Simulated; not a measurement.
# C₂H₂AlCl₃: geometry optimisation

The task: find the minimum of C₂H₂AlCl₃ nearest to the start.

Computed with an electronic-structure code. Level: RKS PBE0-D4/def2-SVPD.

## Step 1: Starting geometry

8 atoms, charge 0, spin multiplicity 1.

Atoms are counted from 1 here; the program's logs count them from 0.

Bond lengths: C1–C2 1.227 Å, C1–H3 1.084 Å, C2–H4 1.084 Å, C2–Al6 2.394 Å, Cl5–Al6 2.130 Å, Al6–Cl7 2.134 Å, Al6–Cl8 2.130 Å. Angles: C2–C1–H3 179.5°, C1–C2–H4 175.3°, C1–C2–Al6 80.4°, H4–C2–Al6 104.3°, C2–Al6–Cl5 92.8°, C2–Al6–Cl7 114.6°, C2–Al6–Cl8 92.8°, Cl5–Al6–Cl7 117.2°, Cl5–Al6–Cl8 116.3°, Cl7–Al6–Cl8 117.2°.

As a file:

```xyz
8
C2H2AlCl3
C    -0.6680   -0.1915   -1.3301
C     0.4071    0.3975   -1.2787
H    -1.6185   -0.7093   -1.3840
H     1.3525    0.9270   -1.3217
Cl    0.1885    1.9726    1.5917
Al    0.1027   -0.0843    1.0468
Cl   -1.6941   -1.1404    1.5065
Cl    1.9298   -1.1715    1.1693
```

## Step 2: Relaxation

File input.yaml:

```yaml
crystal:
  periodic: [false, false, false]
  atoms:
    - { symbol: C, position_ang: [-0.66798, -0.191529, -1.330071] }
    - { symbol: C, position_ang: [0.407127, 0.397508, -1.278742] }
    - { symbol: H, position_ang: [-1.61846, -0.709277, -1.383965] }
    - { symbol: H, position_ang: [1.352483, 0.926966, -1.32172] }
    - { symbol: Cl, position_ang: [0.188493, 1.972577, 1.591735] }
    - { symbol: Al, position_ang: [0.10273, -0.084278, 1.046831] }
    - { symbol: Cl, position_ang: [-1.6941, -1.14044, 1.50651] }
    - { symbol: Cl, position_ang: [1.929807, -1.171526, 1.169323] }
basis:
  gaussian: { orbitals: def2-SVPD }
hamiltonian:
  xc: pbe0
  dispersion: d4
output:
  forces: true
relax:
  f_tol: 0.003
  max_steps: 120
```

On the command line:

```bash
dft run input.yaml --threads 1 --pin off --max-ram 2560MiB --backend cpu --events-out ev --progress --plain --runs-dir out
```

Log:

```text
Warning: RAYON_NUM_THREADS=1 ignored (pool sized by the plan → 1); use --threads N
The last accepted step is kept in <dir> (removed where the run ends without a failure and the disk answers)
Engine: dft, aarch64-unknown-linux-gnu
Functional definition: PBE0
  parameter a = 0.25
  parameter kappa = 0.804
  parameter beta = 0.06672455060314922
  exchange = (1 - a)*pbe_x(kappa = kappa, mu = beta*pi^2/3) + a*exact_x
  correlation = pbe_c(beta = beta)
1634 factors; integrals over basis functions are off by at most 3.7e-4 eV
mean field evaluation 1: about -46239.6615 eV, gradient 3.3e1 eV
mean field evaluation 2: about -46240.2282 eV, gradient 3.0e1 eV
mean field evaluation 4: about -46242.4802 eV, gradient 1.4e0 eV
mean field evaluation 8: about -46242.5060 eV, gradient 4.2e-2 eV
mean field -46242.50599971 eV, -1699.3807511931 hartree, gradient 4.4e-5 eV, S^2 0.000000; 0 other end points of the search recorded, 0 dependent functions left out
the calculation of the forces begins
reference -46242.50604078 eV, -1699.3807527022 hartree; 39, 39 occupied and 122, 122 virtual orbitals, 1634 factors
relax step   1: F+E_penalty+E_count = -46242.76276076 eV  Δ(F+E_penalty+E_count) = +0.000e0 eV  max|allowed force component| = 8.317e-1 eV/Å  Δτ_max = 0.0000 Å  (26 SCF iters, accepted)
these checks for a lower state are left out or cut short: starts, cluster_reference, orbital_swaps, neighbouring_geometries, increment
1634 factors; integrals over basis functions are off by at most 3.7e-4 eV
mean field evaluation 16: about -46242.4925 eV, gradient 2.5e0 eV
mean field -46242.51834111 eV, -1699.3812047309 hartree, gradient 1.4e-5 eV, S^2 0.000000; 0 other end points of the search recorded, 0 dependent functions left out
the calculation of the forces begins
reference -46242.51838206 eV, -1699.3812062360 hartree; 39, 39 occupied and 122, 122 virtual orbitals, 1634 factors
relax step   2: F+E_penalty+E_count = -46242.77675381 eV  Δ(F+E_penalty+E_count) = -1.399e-2 eV  max|allowed force component| = 8.078e-2 eV/Å  Δτ_max = 0.0230 Å  (30 SCF iters, accepted)
these checks for a lower state are left out or cut short: starts, cluster_reference, orbital_swaps, neighbouring_geometries, increment
1634 factors; integrals over basis functions are off by at most 3.7e-4 eV
mean field -46242.51849785 eV, -1699.3812104910 hartree, gradient 1.6e-5 eV, S^2 0.000000; 0 other end points of the search recorded, 0 dependent functions left out
the calculation of the forces begins
reference -46242.51853878 eV, -1699.3812119955 hartree; 39, 39 occupied and 122, 122 virtual orbitals, 1634 factors
relax step   3: F+E_penalty+E_count = -46242.77704879 eV  Δ(F+E_penalty+E_count) = -2.950e-4 eV  max|allowed force component| = 3.168e-2 eV/Å  Δτ_max = 0.0050 Å  (24 SCF iters, accepted)
these checks for a lower state are left out or cut short: starts, cluster_reference, orbital_swaps, neighbouring_geometries, increment
1634 factors; integrals over basis functions are off by at most 3.7e-4 eV
mean field evaluation 32: about -46242.5185 eV, gradient 4.4e-5 eV
mean field -46242.51849650 eV, -1699.3812104416 hartree, gradient 4.4e-5 eV, S^2 0.000000; 0 other end points of the search recorded, 0 dependent functions left out
the calculation of the forces begins
reference -46242.51853744 eV, -1699.3812119462 hartree; 39, 39 occupied and 122, 122 virtual orbitals, 1634 factors
relax step   4: F+E_penalty+E_count = -46242.77707966 eV  Δ(F+E_penalty+E_count) = -3.086e-5 eV  max|allowed force component| = 2.810e-2 eV/Å  Δτ_max = 0.0010 Å  (20 SCF iters, accepted)
these checks for a lower state are left out or cut short: starts, cluster_reference, orbital_swaps, neighbouring_geometries, increment
1634 factors; integrals over basis functions are off by at most 3.7e-4 eV
mean field -46242.51855592 eV, -1699.3812126253 hartree, gradient 1.4e-5 eV, S^2 0.000000; 0 other end points of the search recorded, 0 dependent functions left out
the calculation of the forces begins
reference -46242.51859688 eV, -1699.3812141303 hartree; 39, 39 occupied and 122, 122 virtual orbitals, 1634 factors
relax step   5: F+E_penalty+E_count = -46242.77715503 eV  Δ(F+E_penalty+E_count) = -7.538e-5 eV  max|allowed force component| = 1.039e-2 eV/Å  Δτ_max = 0.0039 Å  (31 SCF iters, accepted)
these checks for a lower state are left out or cut short: starts, cluster_reference, orbital_swaps, neighbouring_geometries, increment
1634 factors; integrals over basis functions are off by at most 3.7e-4 eV
mean field -46242.51857370 eV, -1699.3812132786 hartree, gradient 6.4e-5 eV, S^2 0.000000; 0 other end points of the search recorded, 0 dependent functions left out
the calculation of the forces begins
reference -46242.51861465 eV, -1699.3812147836 hartree; 39, 39 occupied and 122, 122 virtual orbitals, 1634 factors
relax step   6: F+E_penalty+E_count = -46242.77716459 eV  Δ(F+E_penalty+E_count) = -9.557e-6 eV  max|allowed force component| = 4.542e-3 eV/Å  Δτ_max = 0.0009 Å  (21 SCF iters, accepted)
these checks for a lower state are left out or cut short: starts, cluster_reference, orbital_swaps, neighbouring_geometries, increment
1634 factors; integrals over basis functions are off by at most 3.7e-4 eV
mean field -46242.51859582 eV, -1699.3812140915 hartree, gradient 3.6e-5 eV, S^2 0.000000; 0 other end points of the search recorded, 0 dependent functions left out
the calculation of the forces begins
reference -46242.51863677 eV, -1699.3812155964 hartree; 39, 39 occupied and 122, 122 virtual orbitals, 1634 factors
relax step   7: F+E_penalty+E_count = -46242.77716731 eV  Δ(F+E_penalty+E_count) = -2.726e-6 eV  max|allowed force component| = 1.727e-3 eV/Å  Δτ_max = 0.0015 Å  (20 SCF iters, accepted)
1634 factors; integrals over basis functions are off by at most 3.7e-4 eV
mean field -46242.51859582 eV, -1699.3812140915 hartree, gradient 3.6e-5 eV, S^2 0.000000; 1 other end points of the search recorded, 0 dependent functions left out
the calculation of the forces begins
reference -46242.51863677 eV, -1699.3812155964 hartree; 39, 39 occupied and 122, 122 virtual orbitals, 1634 factors
Total energy: -46242.77720827 eV, -1699.3907179236 hartree
Atom 0 at    -0.659172    -0.187609    -1.318067 Å, force    -0.001381    -0.000895    -0.000392 eV/Å
Atom 1 at     0.405727     0.396827    -1.280473 Å, force     0.001727     0.000985     0.000905 eV/Å
Atom 2 at    -1.603507    -0.704039    -1.365600 Å, force     0.000364     0.000216     0.000455 eV/Å
Atom 3 at     1.346539     0.922640    -1.317301 Å, force    -0.000134    -0.000040    -0.000555 eV/Å
Atom 4 at     0.184221     1.957069     1.581358 Å, force     0.000117    -0.000401    -0.000252 eV/Å
Atom 5 at     0.098124    -0.085365     1.038408 Å, force    -0.000305    -0.000212    -0.000080 eV/Å
Atom 6 at    -1.684694    -1.134633     1.500202 Å, force    -0.000027    -0.000032     0.000068 eV/Å
Atom 7 at     1.912863    -1.164888     1.161374 Å, force    -0.000361     0.000378    -0.000149 eV/Å
Dipole moment:    -0.110902     0.058522    -0.891531 e Å
```

It took 1.8 min on 1 thread of Arm Neoverse V1, shared host; peak memory 0.48 GiB.

Step by step:

```
step  energy from step 1 (eV)  largest force component (eV/Å)
   1                   0.0000                          0.8317
   2                  -0.0140                          0.0808
   3                  -0.0143                          0.0317
   4                  -0.0143                          0.0281
   5                  -0.0144                          0.0104
   6                  -0.0144                          0.0045
   7                  -0.0144                          0.0017
```

Close pairs (by a distance rule), those that changed most:

```
   bond  before (Å)  after (Å)  change (Å)
Al6–Cl7       2.134      2.120      -0.015
Al6–Cl8       2.130      2.115      -0.015
Cl5–Al6       2.130      2.115      -0.014
  C1–C2       1.227      1.215      -0.012
  C1–H3       1.084      1.077      -0.006
 C2–Al6       2.394      2.388      -0.006
  C2–H4       1.084      1.078      -0.006
```

## Step 3: Outcome

| quantity | value |
| --- | --- |
| energy gained | 0.0144 eV |
| root mean square move | 0.015 Å |
| dipole moment | 4.32 D |

In words: Bond lengths: C1–C2 1.215 Å, C1–H3 1.077 Å, C2–H4 1.078 Å, C2–Al6 2.388 Å, Cl5–Al6 2.115 Å, Al6–Cl7 2.120 Å, Al6–Cl8 2.115 Å. Angles: C2–C1–H3 179.2°, C1–C2–H4 176.2°, C1–C2–Al6 79.6°, H4–C2–Al6 104.1°, C2–Al6–Cl5 92.8°, C2–Al6–Cl7 114.8°, C2–Al6–Cl8 92.8°, Cl5–Al6–Cl7 117.2°, Cl5–Al6–Cl8 116.3°, Cl7–Al6–Cl8 117.2°. No frequencies were computed here.
